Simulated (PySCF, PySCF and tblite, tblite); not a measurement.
# C₈H₁₄O: conformers and averaged spectra, part 3 of 3

PySCF and tblite. Atoms count from 0. The steps go on from the part before.

## 11. Shieldings, conformer 1: BP86/pcSseg-1 in acetone

What the job is given:

```
{"job": {"xc": "BP86", "basis": "pcSseg-1", "solvent": "acetone", "grid": 3, "scf": {"conv": 1e-07}, "kind": "nmr", "pop": false}, "charge": 0, "multiplicity": 1}
C      3.077090    -0.502468    -0.228393
C      1.886703     0.270413    -0.738659
O      1.932716     0.958954    -1.726309
C      0.617344     0.091316     0.075401
C     -0.221600    -1.006427    -0.597885
C     -1.534205    -1.212653     0.151093
C     -2.328291     0.088320     0.206005
C     -1.503172     1.184157     0.872997
C     -0.187520     1.391339     0.130870
H      3.415606    -0.049988     0.702318
H      3.886964    -0.474928    -0.952463
H      2.797314    -1.532457    -0.020688
H      0.872307    -0.230631     1.089919
H      0.342331    -1.941953    -0.626476
H     -0.429060    -0.707072    -1.627400
H     -1.323518    -1.553527     1.167825
H     -2.120236    -1.987495    -0.347404
H     -3.258725    -0.066397     0.756038
H     -2.585581     0.397120    -0.809352
H     -1.296697     0.902987     1.908976
H     -2.066687     2.118990     0.887692
H      0.404398     2.164707     0.625791
H     -0.382231     1.724679    -0.889816
```

The program printed:

```text
final grid: 264344 points
cycle   1  E = -388.2615840797  dE =  8.624e-01  |g| = 9.887e-01  |ddm| = 4.274e+00
cycle   2  E = -387.5632704500  dE =  6.983e-01  |g| = 2.064e+00  |ddm| = 3.102e+00
cycle   3  E = -388.4362592601  dE = -8.730e-01  |g| = 4.082e-01  |ddm| = 2.531e+00
cycle   4  E = -388.4721758634  dE = -3.592e-02  |g| = 9.600e-02  |ddm| = 3.865e-01
cycle   5  E = -388.4739521456  dE = -1.776e-03  |g| = 3.795e-02  |ddm| = 1.162e-01
cycle   6  E = -388.4742698111  dE = -3.177e-04  |g| = 1.051e-02  |ddm| = 4.996e-02
cycle   7  E = -388.4742961658  dE = -2.635e-05  |g| = 1.742e-03  |ddm| = 1.107e-02
cycle   8  E = -388.4742967864  dE = -6.206e-07  |g| = 7.197e-04  |ddm| = 2.177e-03
cycle   9  E = -388.4742968893  dE = -1.029e-07  |g| = 9.830e-05  |ddm| = 7.313e-04
cycle  10  E = -388.4742968911  dE = -1.860e-09  |g| = 3.804e-05  |ddm| = 1.224e-04
converged SCF energy = -388.4742968911

GIAO shielding tensors (ppm)
atom      isotropic    diamagn.    paramagn.     s11        s22        s33       span
  0 C      148.791     252.211    -103.419    124.357    134.150    187.867     63.510
  1 C      -40.769     250.377    -291.146   -116.970    -97.815     92.477    209.447
  2 O     -258.697     403.608    -662.305   -778.821   -348.667    351.398   1130.219
  3 C      125.157     253.397    -128.240    110.903    115.461    149.107     38.204
  4 C      145.042     249.686    -104.644    132.158    149.990    152.978     20.820
  5 C      150.084     248.202     -98.118    145.744    151.227    153.280      7.535
  6 C      151.073     248.793     -97.720    146.185    151.305    155.730      9.545
  7 C      152.030     248.351     -96.321    147.147    154.179    154.766      7.619
  8 C      150.179     248.214     -98.035    144.557    149.448    156.532     11.975
  9 H       29.221      29.108       0.113     26.014     28.724     32.925      6.911
 10 H       30.040      27.443       2.597     26.828     27.807     35.485      8.658
 11 H       28.777      30.631      -1.854     25.194     29.815     31.323      6.129
 12 H       29.078      36.252      -7.174     25.369     27.644     34.220      8.852
 13 H       29.587      32.496      -2.909     25.093     29.075     34.593      9.500
 14 H       30.658      33.457      -2.799     27.433     29.706     34.835      7.402
 15 H       30.291      31.745      -1.454     26.615     28.613     35.644      9.029
 16 H       29.719      29.608       0.110     24.990     27.785     36.381     11.391
 17 H       29.905      28.702       1.203     25.417     27.688     36.611     11.194
 18 H       30.457      31.002      -0.546     27.239     28.213     35.918      8.678
 19 H       30.341      31.559      -1.218     26.947     28.315     35.761      8.814
 20 H       29.809      29.262       0.547     25.129     27.776     36.520     11.391
 21 H       30.093      31.974      -1.882     25.673     28.930     35.674     10.001
 22 H       30.200      33.287      -3.087     26.289     29.302     35.011      8.722
```

It took 46 s on 1 thread of Arm Neoverse V1, shared host; peak memory 1.1 GiB.

This run: HOMO -5.67 eV, LUMO -1.50 eV; dipole 3.71 D.

## 12. Shieldings, conformer 2: BP86/pcSseg-1 in acetone

What the job is given:

```
{"job": {"xc": "BP86", "basis": "pcSseg-1", "solvent": "acetone", "grid": 3, "scf": {"conv": 1e-07}, "kind": "nmr", "pop": false}, "charge": 0, "multiplicity": 1}
C      2.790290     0.000490     0.371194
C      1.968280    -0.123104    -0.886169
O      2.468675    -0.374314    -1.954694
C      0.467811     0.056563    -0.743280
C      0.052096     1.189521     0.195499
C     -1.469913     1.305969     0.227286
C     -2.094863    -0.006022     0.692248
C     -1.668829    -1.152579    -0.219846
C     -0.148002    -1.267230    -0.263645
H      2.335379    -0.550383     1.189655
H      2.848974     1.050018     0.653673
H      3.795938    -0.369670     0.189404
H      0.077431     0.262430    -1.746448
H      0.488789     2.131376    -0.144003
H      0.411386     0.990883     1.206604
H     -1.837891     1.549272    -0.771842
H     -1.763482     2.116230     0.897877
H     -3.183112     0.080338     0.695359
H     -1.773674    -0.217563     1.715050
H     -2.047916    -0.974082    -1.228369
H     -2.096310    -2.091861     0.137019
H      0.148742    -2.073446    -0.937451
H      0.225449    -1.505855     0.734958
```

The program printed:

```text
final grid: 264344 points
cycle   1  E = -388.2600616794  dE =  8.634e-01  |g| = 9.908e-01  |ddm| = 4.282e+00
cycle   2  E = -387.5699939020  dE =  6.901e-01  |g| = 2.056e+00  |ddm| = 3.246e+00
cycle   3  E = -388.4345018615  dE = -8.645e-01  |g| = 4.090e-01  |ddm| = 2.663e+00
cycle   4  E = -388.4704691949  dE = -3.597e-02  |g| = 9.887e-02  |ddm| = 3.996e-01
cycle   5  E = -388.4723826799  dE = -1.913e-03  |g| = 3.792e-02  |ddm| = 1.239e-01
cycle   6  E = -388.4727000759  dE = -3.174e-04  |g| = 1.045e-02  |ddm| = 5.176e-02
cycle   7  E = -388.4727262648  dE = -2.619e-05  |g| = 1.738e-03  |ddm| = 1.096e-02
cycle   8  E = -388.4727268932  dE = -6.283e-07  |g| = 7.048e-04  |ddm| = 2.151e-03
cycle   9  E = -388.4727269715  dE = -7.832e-08  |g| = 9.730e-05  |ddm| = 7.024e-04
converged SCF energy = -388.4727269715

GIAO shielding tensors (ppm)
atom      isotropic    diamagn.    paramagn.     s11        s22        s33       span
  0 C      153.672     253.364     -99.692    135.857    141.567    183.592     47.735
  1 C      -40.380     249.746    -290.126   -114.826    -96.380     90.064    204.890
  2 O     -283.831     399.206    -683.036   -799.527   -347.560    295.595   1095.122
  3 C      119.085     253.850    -134.764     98.464    102.473    156.319     57.855
  4 C      148.023     249.457    -101.434    139.499    147.778    156.791     17.292
  5 C      151.258     247.710     -96.451    146.087    153.134    154.555      8.468
  6 C      150.773     248.493     -97.720    145.579    151.213    155.526      9.948
  7 C      150.135     247.867     -97.732    145.400    151.969    153.036      7.636
  8 C      145.136     249.488    -104.352    135.980    147.192    152.236     16.256
  9 H       28.930      31.761      -2.832     24.809     30.331     31.649      6.840
 10 H       29.313      29.562      -0.249     25.044     29.927     32.968      7.924
 11 H       30.150      27.614       2.536     27.093     27.964     35.393      8.301
 12 H       29.691      35.441      -5.751     27.101     28.805     33.166      6.065
 13 H       29.733      32.083      -2.349     25.382     28.589     35.229      9.846
 14 H       30.123      33.673      -3.550     26.672     28.996     34.700      8.027
 15 H       30.349      31.235      -0.886     26.861     28.272     35.913      9.052
 16 H       29.726      29.504       0.222     25.122     27.780     36.276     11.154
 17 H       29.866      28.576       1.290     25.398     27.659     36.541     11.143
 18 H       30.344      31.033      -0.690     27.254     28.175     35.602      8.348
 19 H       30.271      31.216      -0.945     26.527     28.427     35.860      9.333
 20 H       29.692      29.350       0.342     25.082     27.670     36.325     11.244
 21 H       29.882      31.959      -2.077     25.415     29.029     35.203      9.788
 22 H       30.179      32.938      -2.758     26.696     29.631     34.211      7.515
```

It took 45 s on 1 thread of Arm Neoverse V1, shared host; peak memory 1.3 GiB.

This run: HOMO -5.61 eV, LUMO -1.50 eV; dipole 3.97 D.

## 13. Shieldings, conformer 3: BP86/pcSseg-1 in acetone

What the job is given:

```
{"job": {"xc": "BP86", "basis": "pcSseg-1", "solvent": "acetone", "grid": 3, "scf": {"conv": 1e-07}, "kind": "nmr", "pop": false}, "charge": 0, "multiplicity": 1}
C     -2.666588    -0.158163    -0.656276
C     -1.599522     0.606825     0.091893
O     -1.592837     1.811346     0.124488
C     -0.575974    -0.247099     0.826525
C      0.517123     0.610541     1.471707
C      1.442926     1.221548     0.422788
C      2.052368     0.141121    -0.464066
C      0.949076    -0.674407    -1.130000
C      0.058893    -1.316735    -0.070351
H     -2.275134    -0.450126    -1.629354
H     -3.528040     0.485320    -0.817214
H     -2.964594    -1.054220    -0.119407
H     -1.141680    -0.753035     1.620951
H      1.099335    -0.013898     2.153758
H      0.050792     1.408472     2.051897
H      2.234086     1.784635     0.921952
H      0.872937     1.919169    -0.191833
H      2.676707    -0.521671     0.140769
H      2.688677     0.599142    -1.223970
H      1.385173    -1.449739    -1.763947
H      0.350293    -0.017150    -1.764905
H      0.669790    -1.972240     0.555400
H     -0.708558    -1.932650    -0.540726
```

The program printed:

```text
final grid: 264344 points
cycle   1  E = -388.2574041125  dE =  8.692e-01  |g| = 9.911e-01  |ddm| = 4.279e+00
cycle   2  E = -387.5473610675  dE =  7.100e-01  |g| = 2.070e+00  |ddm| = 3.223e+00
cycle   3  E = -388.4334334557  dE = -8.861e-01  |g| = 4.121e-01  |ddm| = 2.663e+00
cycle   4  E = -388.4694709254  dE = -3.604e-02  |g| = 1.001e-01  |ddm| = 3.973e-01
cycle   5  E = -388.4714932564  dE = -2.022e-03  |g| = 3.482e-02  |ddm| = 1.281e-01
cycle   6  E = -388.4717470129  dE = -2.538e-04  |g| = 1.114e-02  |ddm| = 4.802e-02
cycle   7  E = -388.4717771229  dE = -3.011e-05  |g| = 1.745e-03  |ddm| = 1.144e-02
cycle   8  E = -388.4717776451  dE = -5.222e-07  |g| = 5.963e-04  |ddm| = 2.089e-03
cycle   9  E = -388.4717777717  dE = -1.266e-07  |g| = 1.310e-04  |ddm| = 6.809e-04
cycle  10  E = -388.4717777755  dE = -3.848e-09  |g| = 2.849e-05  |ddm| = 1.498e-04
converged SCF energy = -388.4717777755

GIAO shielding tensors (ppm)
atom      isotropic    diamagn.    paramagn.     s11        s22        s33       span
  0 C      150.458     252.304    -101.847    130.756    135.696    184.921     54.165
  1 C      -38.834     250.392    -289.226   -109.380    -97.090     89.969    199.350
  2 O     -293.758     404.239    -697.997   -846.200   -374.559    339.486   1185.686
  3 C      126.916     254.994    -128.078    100.679    127.727    152.342     51.663
  4 C      151.225     248.550     -97.325    144.152    153.504    156.018     11.866
  5 C      154.893     248.763     -93.869    147.748    155.075    161.857     14.109
  6 C      150.283     248.853     -98.571    145.036    151.716    154.096      9.060
  7 C      152.889     249.452     -96.563    148.239    154.197    156.231      7.991
  8 C      147.356     250.113    -102.757    137.886    149.423    154.758     16.872
  9 H       29.128      30.513      -1.385     25.486     29.720     32.179      6.693
 10 H       29.824      27.931       1.894     26.542     27.974     34.957      8.415
 11 H       28.999      29.982      -0.983     25.148     29.402     32.446      7.298
 12 H       28.890      32.948      -4.059     24.924     28.218     33.527      8.604
 13 H       30.420      31.764      -1.344     26.595     28.616     36.048      9.453
 14 H       29.482      31.812      -2.330     26.118     27.195     35.133      9.015
 15 H       30.198      29.543       0.655     25.354     28.164     37.076     11.722
 16 H       29.987      32.567      -2.579     25.827     29.725     34.410      8.583
 17 H       30.424      30.932      -0.508     26.818     28.576     35.879      9.061
 18 H       29.943      29.559       0.384     25.363     27.807     36.659     11.297
 19 H       30.009      30.205      -0.196     25.028     28.145     36.855     11.827
 20 H       30.598      32.842      -2.244     27.254     29.927     34.612      7.357
 21 H       29.852      32.412      -2.560     27.207     27.637     34.712      7.505
 22 H       29.210      32.989      -3.779     25.626     27.501     34.501      8.875
```

It took 47 s on 1 thread of Arm Neoverse V1, shared host; peak memory 1.2 GiB.

This run: HOMO -5.70 eV, LUMO -1.58 eV; dipole 3.63 D.

## 14. Averages: properties at BP86/pcSseg-1 in acetone

What the job is given:

```
{"job": {"study": "conf", "smiles": "CC(=O)C1CCCCC1", "search": {"seed": 1011, "n_embed": 90, "ff_keep": 18, "window": 2.5, "nmax": 7, "temps": [180, 273.15, 298.15, 350, 400], "t_ref": 298.15, "order": 0.002, "w0": 200.0}, "level": {"nmr": {"xc": "BP86", "basis": "pcSseg-1", "solvent": "acetone", "grid": 3, "scf": {"conv": 1e-07}}, "change": "BP86/pcSseg-1; solvent acetone; grid level 3; conv 1e-07", "top": 4}, "kind": "conf"}, "charge": 0, "multiplicity": 1}
C      3.077090    -0.502468    -0.228393
C      1.886703     0.270413    -0.738659
O      1.932716     0.958954    -1.726309
C      0.617344     0.091316     0.075401
C     -0.221600    -1.006427    -0.597885
C     -1.534205    -1.212653     0.151093
C     -2.328291     0.088320     0.206005
C     -1.503172     1.184157     0.872997
C     -0.187520     1.391339     0.130870
H      3.415606    -0.049988     0.702318
H      3.886964    -0.474928    -0.952463
H      2.797314    -1.532457    -0.020688
H      0.872307    -0.230631     1.089919
H      0.342331    -1.941953    -0.626476
H     -0.429060    -0.707072    -1.627400
H     -1.323518    -1.553527     1.167825
H     -2.120236    -1.987495    -0.347404
H     -3.258725    -0.066397     0.756038
H     -2.585581     0.397120    -0.809352
H     -1.296697     0.902987     1.908976
H     -2.066687     2.118990     0.887692
H      0.404398     2.164707     0.625791
H     -0.382231     1.724679    -0.889816
```

The program printed:

```text
conformer  sym    E(xTB)   E(DFT)   G(298.15 K)  weight  dipole/D
    1     C1      0.000    0.000    0.000   0.7064    3.706
    2     C1      0.568    0.599    0.902   0.1542    3.967
    3     C1      0.927    0.454    0.961   0.1395    3.628

mean shielding (ppm) by class
class atoms           180 K   273.15 K   298.15 K      350 K      400 K
  0 C  0            149.323    149.699    149.776     149.91    150.015
  1 C  1             -40.57     -40.46    -40.439    -40.404    -40.377
  2 O  2           -263.735   -266.849   -267.461    -268.52   -269.335
  3 C  3            124.829    124.531    124.466    124.352    124.262
  4 C  4,8          147.675    147.686    147.686    147.686    147.685
  5 C  5,7          151.275    151.378    151.397    151.428    151.451
  6 C  6            150.981    150.927    150.917    150.899    150.885
  7 H  9,10,11       29.353     29.359      29.36     29.363     29.364
  8 H  12             29.11      29.14     29.146     29.157     29.166
  9 H  13,21         29.863     29.874     29.876      29.88     29.882
 10 H  14,22         30.313     30.248     30.235     30.214     30.198
 11 H  15,19         30.297     30.287     30.285     30.282      30.28
 12 H  16,20         29.805     29.825     29.829     29.835      29.84
 13 H  17            29.947     29.968     29.972     29.978     29.983
 14 H  18            30.403     30.373     30.368     30.358     30.351
```

It took 2.3 min on 1 thread of Arm Neoverse V1, shared host. This counts the runs that the step sums up.

Against the first level, at 298 K (shieldings, ppm; largest changes first):

| atoms | wB97X-D/pcSseg-1 in chloroform | BP86/pcSseg-1 in acetone | change |
| --- | --- | --- | --- |
| O2 | -283.9 | -267.5 | +16.4 |
| C3 | 133.2 | 124.5 | -8.8 |
| C4, C8 | 155.6 | 147.7 | -8.0 |
| C5, C7 | 158.9 | 151.4 | -7.5 |
| C6 | 158.1 | 150.9 | -7.2 |
| C0 | 154.2 | 149.8 | -4.5 |
| C1 | -37.5 | -40.4 | -3.0 |
| H12 | 29.52 | 29.15 | -0.37 |
| H13, H21 | 30.21 | 29.88 | -0.34 |
| H16, H20 | 30.12 | 29.83 | -0.30 |

Weights: from B3LYP/def2-SVP in chloroform energies 1: 71 %, 2: 10 %, 3: 18 %; from BP86/pcSseg-1 in acetone energies 1: 71 %, 2: 15 %, 3: 14 % (with a dispersion term where the level has one and the same thermal terms, so they don't follow from the SCF energies alone). Times: 3.8 min and 2.3 min.

## 15. Outcome

The summary covers parts 1 to 3.

| quantity | value |
| --- | --- |
| conformers | 3; the first in weight is no. 1 (C1), 71 % at 298 K |
| root-mean-square dipole | 3.28 D |
| averaged $^{13}$C shifts (wB97X-D/pcSseg-1 in chloroform) | 225.2, 54.5, 33.5, 32.1, 29.6, 28.8 ppm |
| averaged $^{1}$H shifts (wB97X-D/pcSseg-1 in chloroform) | 2.29, 2.28, 1.69, 1.60, 1.56, 1.42, 1.25, 1.23 ppm |

In words: At 298 K conformer 1 holds 71 % of the ensemble (83 % at 180 K, 65 % at 400 K). Among conformers over 5 %, H14, H22 differ by 0.96 ppm, while the average moves by 0.08 ppm from 180 to 400 K. Between wB97X-D/pcSseg-1 in chloroform and BP86/pcSseg-1 in acetone, O2 changes most, by 16.4 ppm of raw shielding; the energies behind both averages, dispersion terms included where typed, rank the same conformer first.
